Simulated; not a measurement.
Write a Python script for the program, Python API that makes energies of removing a hydrogen of C₃H₇FSi, SMILES C=C(F)[SiH2]C. Level of theory (for the species named): r2scan0, 6-31G* basis, multiplicity 1.

```xyz
12

C    -1.0958    1.7715    0.9110
C    -0.4070    0.7003    0.8440
F     0.3128    0.4010    1.9174
Si   -0.2385   -0.4449   -0.5868
C     1.3080   -1.3569   -0.6706
H    -1.1277    2.4494    1.7909
H    -1.7484    2.1430    0.0818
H    -0.4722    0.3195   -1.8542
H    -1.4176   -1.4245   -0.4544
H     1.4714   -1.9426    0.2750
H     2.1312   -0.6490   -0.7275
H     1.3607   -2.0219   -1.4926
```

The script, `run_bde.py`:
```python
"""X-H bond energies of C3H7FSi without relaxation."""

from dataclasses import dataclass

import dft as az


@dataclass
class Options:
    basis: str = "6-31G*"
    xc: str = "r2scan0"


opts = Options()


def energy(molecule, charge=0, unpaired=0):
    calc = molecule.calculation().basis(gaussian=opts.basis).functional(opts.xc)
    if charge:
        calc = calc.charge(charge)
    if unpaired:
        calc = calc.spin("collinear", total=unpaired)
    report = calc.run(threads=1, pin="off").report
    if report["published_state_doubts"]:
        print("  doubts:", report["published_state_doubts"])
    return report["free_energy_ev"]

def without(molecule, index):
    rest = az.Crystal.molecule()
    for i, site in enumerate(molecule.cartesian_sites):
        if i != index:
            rest = rest.atom(site.symbol, site.position_ang)
    return rest

geometry_ang = [
    ("C", [-1.0958, 1.7715, 0.911]),
    ("C", [-0.407, 0.7003, 0.844]),
    ("F", [0.3128, 0.401, 1.9174]),
    ("Si", [-0.2385, -0.4449, -0.5868]),
    ("C", [1.308, -1.3569, -0.6706]),
    ("H", [-1.1277, 2.4494, 1.7909]),
    ("H", [-1.7484, 2.143, 0.0818]),
    ("H", [-0.4722, 0.3195, -1.8542]),
    ("H", [-1.4176, -1.4245, -0.4544]),
    ("H", [1.4714, -1.9426, 0.275]),
    ("H", [2.1312, -0.649, -0.7275]),
    ("H", [1.3607, -2.0219, -1.4926]),
]
molecule = az.Crystal.molecule()
for symbol, xyz in geometry_ang:
    molecule = molecule.atom(symbol, xyz)

whole = energy(molecule, 0)
hydrogen = energy(az.Crystal.molecule().atom("H", (0, 0, 0)), 0, 1)
print(f"E(molecule) = {whole:.5f} eV, E(H) = {hydrogen:.5f} eV")
for index in [6, 8, 11]:
    radical = energy(without(molecule, index), 0, 1)
    print(f"H{index}: homolysis {96.485332 * (radical + hydrogen - whole):.1f} kJ/mol")
    anion = energy(without(molecule, index), -1)
    print(f"H{index}: loss of a proton {96.485332 * (anion - whole):.1f} kJ/mol")
```

Running `python run_bde.py` prints:
```text
E(molecule) = -13813.36581 eV, E(H) = -13.55743 eV
H6: homolysis 488.6 kJ/mol
H6: loss of a proton 1759.1 kJ/mol
H8: homolysis 378.0 kJ/mol
H8: loss of a proton 1675.1 kJ/mol
H11: homolysis 475.7 kJ/mol
H11: loss of a proton 1710.5 kJ/mol
```

Caveats:
- Total energies depend on the basis set; only differences at equal settings carry meaning.
- The geometry is a force-field or estimated start, not a minimum of this method, and the basis set is short of its limit. All parts are taken at fixed geometry, without zero-point energy.
- Anions want diffuse functions, which this basis lacks.
- Finished in 68 s on 1 thread of Arm Neoverse V1, with other jobs on the host, peak memory 0.35 GiB.
